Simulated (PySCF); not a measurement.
# C3H3CoN3 (+2): ligand-field states

Wanted: ligand-field states for C3H3CoN3 (+2).

Programs: PySCF 2.14.0, with routines of our own; each step states its level. All values are computed. Atoms count from 0.

### 1 The system as given

10 atoms, charge 2, states of the metal's open shell are computed; geometry from: model geometry, bond lengths from ionic radii.

### 2 Ligand-field states: state-averaged CASSCF

Job settings and geometry (Å):

```
{"job": {"kind": "lf", "basis": {"metal": "x2c-TZVPall", "ligand": "x2c-SVPall"}, "nevpt": true}, "charge": 2, "metal": "Co", "open_shell": "d7"}
Co     0.000000     0.000000     0.000000
N      1.985000     0.000000     0.000000
C      3.135000     0.000000     0.000000
H      4.215000     0.000000     0.000000
N     -0.992500     1.719060     0.000000
C     -1.567500     2.714990     0.000000
H     -2.107500     3.650297     0.000000
N     -0.992500    -1.719060     0.000000
C     -1.567500    -2.714990     0.000000
H     -2.107500    -3.650297     0.000000
```

Method: state-averaged CASSCF of the metal d shell, SC-NEVPT2 on the averaged canonical orbitals, state-interaction spin-orbit coupling.

On the command line:

```
> OMP_NUM_THREADS=1 python lf_run.py task.json out
```

The driver reads the jobs from task.json and runs them one after another.

Output:

```text
basis functions 147, electrons 67, active (7e, 5o)
stage 1: DIIS on the effective Fock matrix, level shift 0.30
cycle   1  E = -1669.2617276913  dE = -1.669e+03  max|g| = 5.977e-01
cycle   2  E = -1669.7592576996  dE = -4.975e-01  max|g| = 2.916e-01
cycle   3  E = -1669.8010124103  dE = -4.175e-02  max|g| = 1.031e-01
cycle   4  E = -1669.8362408416  dE = -3.523e-02  max|g| = 3.234e-02
cycle   5  E = -1669.8109354924  dE =  2.531e-02  max|g| = 1.326e-01
cycle   6  E = -1669.7415269759  dE =  6.941e-02  max|g| = 2.526e-01
cycle   7  E = -1669.4768250142  dE =  2.647e-01  max|g| = 4.608e-01
cycle   8  E = -1669.1883530826  dE =  2.885e-01  max|g| = 5.530e-01
cycle   9  E = -1668.9177211844  dE =  2.706e-01  max|g| = 7.841e-01
cycle  10  E = -1668.9987315269  dE = -8.101e-02  max|g| = 7.433e-01
cycle  11  E = -1669.1555931269  dE = -1.569e-01  max|g| = 6.099e-01
cycle  12  E = -1669.3021830183  dE = -1.466e-01  max|g| = 4.845e-01
cycle  13  E = -1669.2328757076  dE =  6.931e-02  max|g| = 5.462e-01
cycle  14  E = -1669.1690513929  dE =  6.382e-02  max|g| = 6.058e-01
cycle  15  E = -1669.2022023756  dE = -3.315e-02  max|g| = 5.564e-01
stage 2: quasi-Newton rotations from the point of smallest gradient
cycle  17  E = -1669.8388896433  dE = -2.649e-03  max|g| = 3.932e-02
cycle  18  E = -1669.8397762820  dE = -8.866e-04  max|g| = 9.483e-03
cycle  19  E = -1669.8398308468  dE = -5.456e-05  max|g| = 1.198e-03
cycle  20  E = -1669.8398345207  dE = -3.674e-06  max|g| = 2.723e-04
cycle  21  E = -1669.8398347225  dE = -2.017e-07  max|g| = 1.018e-04
cycle  22  E = -1669.8398347291  dE = -6.650e-09  max|g| = 6.181e-05
cycle  23  E = -1669.8398347320  dE = -2.906e-09  max|g| = 1.222e-05
cycle  24  E = -1669.8398347323  dE = -2.326e-10  max|g| = 6.623e-06
converged average energy = -1669.8398347323

 mult deg   label        CASSCF/cm-1   NEVPT2/cm-1
   4   1   4A2'                0.0           0.0
   4   2   4E''             1584.7        1934.4
   4   1   4A1''            3783.7        4565.6
   4   1   4A2''            3867.2        4648.1
   4   2   4E'              4300.2        5204.2
   4   2   4E''            19178.5       16619.6
   2   2   2E'             18770.4       17438.5
   2   1   2A2''           19887.5       18962.4
   2   1   2A1''           20073.5       19112.0
   2   2   2E'             20697.6       19759.3
   2   1   2A1'            21164.6       19991.5
   2   2   2E''            21474.5       20710.4
   2   1   2A2'            24825.3       21061.9
   2   2   2E''            23132.4       21354.5
   2   2   2E''            25412.9       21789.0
   4   1   4A2'            25309.6       23952.2
   2   2   2E'             26332.0       25350.9
   2   1   2A1'            28109.2       25798.3
   2   1   2A1''           26954.8       25870.7
   2   1   2A2''           27127.1       26044.4
   2   2   2E'             28038.9       26936.5
   2   2   2E''            28752.8       27511.3
   2   2   2E'             30167.3       27685.4
   2   2   2E''            30589.4       28308.2
   2   1   2A2'            29931.9       28967.7
   2   1   2A1''           43372.2       38599.9
   2   1   2A2''           43690.1       38890.5
   2   2   2E'             45289.0       40867.3
   2   2   2E''            46551.4       42586.4
   2   1   2A2'            46891.9       42955.3
   2   2   2E'             66607.1       58411.1
   2   2   2E''            70815.3       63085.7
   2   1   2A1'            73021.5       65618.9

spin-orbit levels / cm-1
      0.00  x2  4A2' 0.90 4E'' 0.10
    136.78  x2  4A2' 0.93 4E'' 0.07
   1880.38  x2  4E'' 0.98
   2157.52  x2  4E'' 0.91 4A2' 0.07
   2317.68  x2  4E'' 0.97
   2614.63  x2  4E'' 0.92 4A2' 0.08
   4084.44  x2  4A1'' 0.53 4A2'' 0.47
   4371.65  x2  4A1'' 0.40 4A2'' 0.30 4E' 0.29
   4818.04  x2  4E' 0.36 4A2'' 0.33 4A1'' 0.29
   5195.36  x2  4E' 0.70 4A2'' 0.16 4A1'' 0.14
   5323.02  x2  4E' 0.43 4A2'' 0.30 4A1'' 0.26
   5674.45  x2  4E' 0.62 4A2'' 0.20 4A1'' 0.17
   6017.00  x2  4E' 0.55 4A2'' 0.23 4A1'' 0.21
   6026.01  x2  4E' 0.98
  16629.02  x2  4E'' 1.00
  16732.58  x2  4E'' 0.98
  16850.32  x2  4E'' 0.97
  17045.67  x2  4E'' 0.98
  17527.61  x2  2E' 0.96 2E'' 0.03
  17650.30  x2  2E' 0.90 2A2'' 0.06 2A1'' 0.04
  19144.92  x2  2A2'' 0.51 2A1'' 0.26 2E' 0.22
  19409.92  x2  2A1'' 0.54 2A2'' 0.34 2E' 0.09
  19969.11  x2  2E' 0.86 2E'' 0.12
  20057.76  x2  2A1' 0.84 2E'' 0.11 2A2' 0.04
  20190.74  x2  2E' 0.75 2A1'' 0.15 2A2'' 0.09
  21023.74  x2  2E'' 0.83 2E' 0.13 2E'' 0.03
  21100.44  x2  2E'' 0.81 2A2' 0.11 2A1' 0.06
  21386.19  x2  2E'' 0.98
  21473.83  x2  2E'' 0.92 2E'' 0.04
  21497.69  x2  2A2' 0.77 2A1' 0.09 2E'' 0.06
```

Run time: 9.1 s. Hardware: 1 thread of Arm Neoverse V2, shared host; peak memory 0.33 GiB.

In short:

```
             quantity     value
spin-orbit constant ζ  512 cm⁻¹
```

Powder susceptibility:

```
T (K)  χT (cm³ K/mol)  μ(eff)
    2           2.053    4.05
    5           2.100    4.10
   10           2.179    4.17
   20           2.337    4.32
   30           2.492    4.46
   50           2.763    4.70
   75           2.988    4.89
  100           3.115    4.99
  150           3.235    5.09
  200           3.292    5.13
  250           3.332    5.16
  300           3.368    5.19
```

### 3 Ligand-field states: state-averaged CASSCF (pyramidal angle at 95°)

Job settings and geometry (Å):

```
{"job": {"kind": "lf", "basis": {"metal": "x2c-TZVPall", "ligand": "x2c-SVPall"}, "nevpt": true, "reuse": true}, "charge": 2, "metal": "Co", "open_shell": "d7"}
Co     0.000000     0.000000     0.000000
N      1.977446     0.000000    -0.173004
C      3.123070     0.000000    -0.273233
H      4.198961     0.000000    -0.367361
N     -0.988723     1.712519    -0.173004
C     -1.561535     2.704658    -0.273233
H     -2.099480     3.636407    -0.367361
N     -0.988723    -1.712519    -0.173004
C     -1.561535    -2.704658    -0.273233
H     -2.099480    -3.636407    -0.367361
```

Method: state-averaged CASSCF of the metal d shell, SC-NEVPT2 on the averaged canonical orbitals, state-interaction spin-orbit coupling.

Output:

```text
basis functions 147, electrons 67, active (7e, 5o)
start from the orbitals of the previous structure
stage 1: DIIS on the effective Fock matrix, level shift 0.30
cycle   1  E = -1667.3554990744  dE = -1.667e+03  max|g| = 1.964e+00
cycle   2  E = -1669.5650697593  dE = -2.210e+00  max|g| = 4.620e-01
cycle   3  E = -1669.7658055942  dE = -2.007e-01  max|g| = 1.697e-01
cycle   4  E = -1669.7733135739  dE = -7.508e-03  max|g| = 1.633e-01
cycle   5  E = -1669.8110959397  dE = -3.778e-02  max|g| = 1.124e-01
cycle   6  E = -1669.8236567915  dE = -1.256e-02  max|g| = 8.587e-02
cycle   7  E = -1669.8316793821  dE = -8.023e-03  max|g| = 5.573e-02
cycle   8  E = -1669.8329853922  dE = -1.306e-03  max|g| = 6.490e-02
cycle   9  E = -1669.8328254608  dE =  1.599e-04  max|g| = 4.970e-02
cycle  10  E = -1669.8272720401  dE =  5.553e-03  max|g| = 5.559e-02
cycle  11  E = -1669.8083098130  dE =  1.896e-02  max|g| = 7.998e-02
cycle  12  E = -1669.7608329550  dE =  4.748e-02  max|g| = 1.713e-01
cycle  13  E = -1669.5840844868  dE =  1.767e-01  max|g| = 3.600e-01
cycle  14  E = -1669.2179725871  dE =  3.661e-01  max|g| = 5.165e-01
cycle  15  E = -1668.7910406605  dE =  4.269e-01  max|g| = 6.925e-01
stage 2: quasi-Newton rotations from the point of smallest gradient
cycle  17  E = -1669.8385696762  dE = -5.744e-03  max|g| = 3.510e-02
cycle  18  E = -1669.8389284826  dE = -3.588e-04  max|g| = 2.802e-02
cycle  19  E = -1669.8391908068  dE = -2.623e-04  max|g| = 8.035e-04
cycle  20  E = -1669.8391926292  dE = -1.822e-06  max|g| = 2.129e-04
cycle  21  E = -1669.8391928011  dE = -1.719e-07  max|g| = 9.184e-05
cycle  22  E = -1669.8391928142  dE = -1.309e-08  max|g| = 7.521e-05
cycle  23  E = -1669.8391928187  dE = -4.492e-09  max|g| = 2.025e-05
cycle  24  E = -1669.8391928194  dE = -6.839e-10  max|g| = 1.012e-05
cycle  25  E = -1669.8391928196  dE = -2.290e-10  max|g| = 2.918e-06
converged average energy = -1669.8391928196

 mult deg   label        CASSCF/cm-1   NEVPT2/cm-1
   4   1   4A2                 0.0           0.0
   4   2   4E               1671.8        2034.0
   4   1   4A1              3992.5        4806.2
   4   1   4A2              4163.3        5036.1
   4   2   4E               4351.6        5280.1
   4   2   4E              19335.8       16819.4
   2   2   2E              18894.0       17575.4
   2   1   2A1             19994.2       19087.9
   2   1   2A2             20114.6       19127.0
   2   2   2E              20505.4       19346.3
   2   1   2A1             21339.4       20238.2
   2   2   2E              21582.9       20866.6
   2   1   2A2             24882.1       21318.2
   2   2   2E              23453.7       21818.3
   2   2   2E              25193.8       22238.4
   4   1   4A2             25313.4       23964.7
   2   2   2E              26821.9       25286.0
   2   1   2A1             26999.4       25646.0
   2   1   2A2             27269.4       26057.6
   2   1   2A1             28464.4       26460.9
   2   2   2E              28129.0       27001.2
   2   2   2E              30169.1       27662.2
   2   2   2E              28921.4       27770.8
   2   2   2E              30848.1       28748.5
   2   1   2A2             30009.1       29130.0
   2   1   2A2             43511.3       38772.5
   2   1   2A1             43817.7       39041.7
   2   2   2E              45397.4       41005.2
   2   2   2E              46600.6       42633.9
   2   1   2A2             46950.5       43022.4
   2   2   2E              66738.1       58561.4
   2   2   2E              70908.7       63208.5
   2   1   2A1             73047.9       65665.4

spin-orbit levels / cm-1
      0.00  x2  4A2 0.91 4E 0.09
    122.55  x2  4A2 0.94 4E 0.06
   1973.63  x2  4E 0.98
   2223.91  x2  4E 0.92 4A2 0.06
   2381.64  x2  4E 0.97
   2656.41  x2  4E 0.92 4A2 0.07
   4406.81  x2  4A1 0.57 4A2 0.42
   4586.08  x2  4E 0.41 4A1 0.38 4A2 0.20
   5002.27  x2  4E 0.50 4A1 0.25 4A2 0.24
   5361.76  x2  4E 0.58 4A2 0.21 4A1 0.20
   5481.96  x2  4E 0.58 4A2 0.24 4A1 0.16
   5849.61  x2  4E 0.48 4A2 0.34 4A1 0.17
   6070.11  x2  4E 0.98
   6191.60  x2  4E 0.39 4A2 0.34 4A1 0.26
  16809.98  x2  4E 1.00
  16922.56  x2  4E 0.99
  17040.08  x2  4E 0.97
  17230.00  x2  4E 0.98
  17631.66  x2  2E 0.96
  17770.28  x2  2E 0.89 2A1 0.06 2A2 0.05
  19066.39  x2  2E 0.44 2A1 0.29 2A2 0.25
  19436.73  x2  2A2 0.45 2A1 0.42 2E 0.11
  19613.01  x2  2E 0.93 2E 0.04
  19903.33  x2  2E 0.54 2A2 0.23 2A1 0.22
  20285.03  x2  2A1 0.82 2E 0.13 2A2 0.03
  21097.14  x2  2E 0.92 2E 0.05
  21258.15  x2  2E 0.82 2A1 0.10 2A2 0.07
  21713.29  x2  2A2 0.73 2E 0.13 2A1 0.06
  21859.52  x2  2E 0.86 2A2 0.11
  21950.55  x2  2E 0.94
```

Run time: 7.1 s. Hardware: 1 thread of Arm Neoverse V2, shared host; peak memory 0.33 GiB.

In short:

```
             quantity     value
spin-orbit constant ζ  512 cm⁻¹
```

Powder susceptibility:

```
T (K)  χT (cm³ K/mol)  μ(eff)
    2           1.993    3.99
   20           2.295    4.28
  100           3.047    4.94
  300           3.269    5.11
```

### 4 Ligand-field states: state-averaged CASSCF (pyramidal angle at 100°)

Job settings and geometry (Å):

```
{"job": {"kind": "lf", "basis": {"metal": "x2c-TZVPall", "ligand": "x2c-SVPall"}, "nevpt": true, "reuse": true}, "charge": 2, "metal": "Co", "open_shell": "d7"}
Co     0.000000     0.000000     0.000000
N      1.954843     0.000000    -0.344692
C      3.087372     0.000000    -0.544387
H      4.150965     0.000000    -0.731927
N     -0.977422     1.692944    -0.344692
C     -1.543686     2.673743    -0.544387
H     -2.075482     3.594841    -0.731927
N     -0.977422    -1.692944    -0.344692
C     -1.543686    -2.673743    -0.544387
H     -2.075482    -3.594841    -0.731927
```

Level: state-averaged CASSCF of the metal d shell, SC-NEVPT2 on the averaged canonical orbitals, state-interaction spin-orbit coupling.

Output:

```text
basis functions 147, electrons 67, active (7e, 5o)
start from the orbitals of the previous structure
stage 1: DIIS on the effective Fock matrix, level shift 0.30
cycle   1  E = -1667.3602808216  dE = -1.667e+03  max|g| = 1.967e+00
cycle   2  E = -1669.5630145743  dE = -2.203e+00  max|g| = 5.484e-01
cycle   3  E = -1669.7620578521  dE = -1.990e-01  max|g| = 1.718e-01
cycle   4  E = -1669.7717005318  dE = -9.643e-03  max|g| = 1.618e-01
cycle   5  E = -1669.8088938409  dE = -3.719e-02  max|g| = 1.077e-01
cycle   6  E = -1669.8213139505  dE = -1.242e-02  max|g| = 8.380e-02
cycle   7  E = -1669.8297457314  dE = -8.432e-03  max|g| = 5.576e-02
cycle   8  E = -1669.8309686778  dE = -1.223e-03  max|g| = 5.761e-02
cycle   9  E = -1669.8316882795  dE = -7.196e-04  max|g| = 3.990e-02
cycle  10  E = -1669.8293512207  dE =  2.337e-03  max|g| = 5.195e-02
cycle  11  E = -1669.8205565722  dE =  8.795e-03  max|g| = 7.248e-02
cycle  12  E = -1669.7967908592  dE =  2.377e-02  max|g| = 9.983e-02
cycle  13  E = -1669.7149448925  dE =  8.185e-02  max|g| = 1.875e-01
cycle  14  E = -1669.4884178462  dE =  2.265e-01  max|g| = 4.089e-01
cycle  15  E = -1669.0786563559  dE =  4.098e-01  max|g| = 5.517e-01
stage 2: quasi-Newton rotations from the point of smallest gradient
cycle  17  E = -1669.8367742951  dE = -5.086e-03  max|g| = 2.960e-02
cycle  18  E = -1669.8370287361  dE = -2.544e-04  max|g| = 2.527e-02
cycle  19  E = -1669.8372427865  dE = -2.141e-04  max|g| = 6.766e-04
cycle  20  E = -1669.8372443658  dE = -1.579e-06  max|g| = 2.408e-04
cycle  21  E = -1669.8372445399  dE = -1.740e-07  max|g| = 9.728e-05
cycle  22  E = -1669.8372445597  dE = -1.979e-08  max|g| = 9.208e-05
cycle  23  E = -1669.8372445674  dE = -7.724e-09  max|g| = 3.232e-05
cycle  24  E = -1669.8372445691  dE = -1.703e-09  max|g| = 1.041e-05
cycle  25  E = -1669.8372445694  dE = -3.415e-10  max|g| = 2.593e-06
converged average energy = -1669.8372445694

 mult deg   label        CASSCF/cm-1   NEVPT2/cm-1
   4   1   4A2                 0.0           0.0
   4   2   4E               1823.9        2200.2
   4   1   4A1              4270.1        5159.7
   4   2   4E               4436.1        5419.5
   4   1   4A2              5093.7        6192.1
   4   2   4E              19706.8       17292.5
   2   2   2E              19148.0       17832.6
   2   2   2E              20082.7       18586.9
   2   1   2A2             20173.9       19118.8
   2   1   2A1             20214.0       19340.2
   2   1   2A1             21748.3       20835.5
   2   2   2E              21710.0       21006.3
   2   1   2A2             25024.8       21798.2
   2   2   2E              24057.9       22346.7
   2   2   2E              25146.2       22953.7
   4   1   4A2             25238.0       23889.4
   2   1   2A1             26817.2       25223.4
   2   2   2E              27602.4       25911.6
   2   1   2A2             27947.2       26515.3
   2   2   2E              28329.0       27109.8
   2   1   2A1             29157.4       27466.4
   2   2   2E              30304.8       27914.7
   2   2   2E              29294.9       28288.4
   2   2   2E              31324.0       29557.0
   2   1   2A2             30203.4       29575.1
   2   1   2A2             43831.3       39170.7
   2   1   2A1             44105.1       39379.5
   2   2   2E              45625.4       41298.6
   2   2   2E              46662.9       42673.9
   2   1   2A2             47043.4       43121.6
   2   2   2E              67047.5       58912.0
   2   2   2E              71093.9       63455.9
   2   1   2A1             73037.9       65692.3

spin-orbit levels / cm-1
      0.00  x2  4A2 0.92 4E 0.08
     96.81  x2  4A2 0.95 4E 0.04
   2150.11  x2  4E 0.97
   2346.47  x2  4E 0.93 4A2 0.04
   2473.95  x2  4E 0.97
   2698.53  x2  4E 0.92 4A2 0.06
   4932.36  x2  4E 0.58 4A1 0.36 4A2 0.05
   5026.06  x2  4A1 0.79 4A2 0.18
   5283.22  x2  4E 0.74 4A1 0.19 4A2 0.06
   5709.82  x2  4E 0.52 4A1 0.40 4A2 0.07
   5741.96  x2  4E 0.86 4A2 0.11
   6127.35  x2  4E 0.98
   6638.87  x2  4A2 0.82 4E 0.13 4A1 0.04
   6866.07  x2  4A2 0.70 4A1 0.19 4E 0.11
  17251.49  x2  4E 1.00
  17360.57  x2  4E 0.98
  17482.27  x2  4E 0.97
  17671.00  x2  4E 0.98
  17761.82  x2  2E 0.87 2E 0.10
  18018.65  x2  2E 0.87 2A2 0.07 2A1 0.05
  18599.82  x2  2E 0.84 2A1 0.08 2A2 0.05
  18958.80  x2  2E 0.87 2E 0.10
  19437.11  x2  2A2 0.78 2E 0.11 2A1 0.08
  19765.20  x2  2A1 0.77 2E 0.13 2A2 0.08
  20771.65  x2  2A1 0.65 2E 0.32
  21140.97  x2  2E 0.95
  21477.48  x2  2E 0.66 2A1 0.29 2A2 0.04
  22109.12  x2  2A2 0.79 2E 0.11 2A1 0.04
  22429.96  x2  2E 0.83 2A2 0.09 2E 0.05
  22520.67  x2  2E 0.50 2E 0.45 4A2 0.03
```

Run time: 7 s. Hardware: 1 thread of Arm Neoverse V2, shared host; peak memory 0.33 GiB.

In short:

```
             quantity     value
spin-orbit constant ζ  512 cm⁻¹
```

Powder susceptibility:

```
T (K)  χT (cm³ K/mol)  μ(eff)
    2           1.891    3.89
   20           2.241    4.23
  100           2.926    4.84
  300           3.102    4.98
```

[end of part 1 of 2]
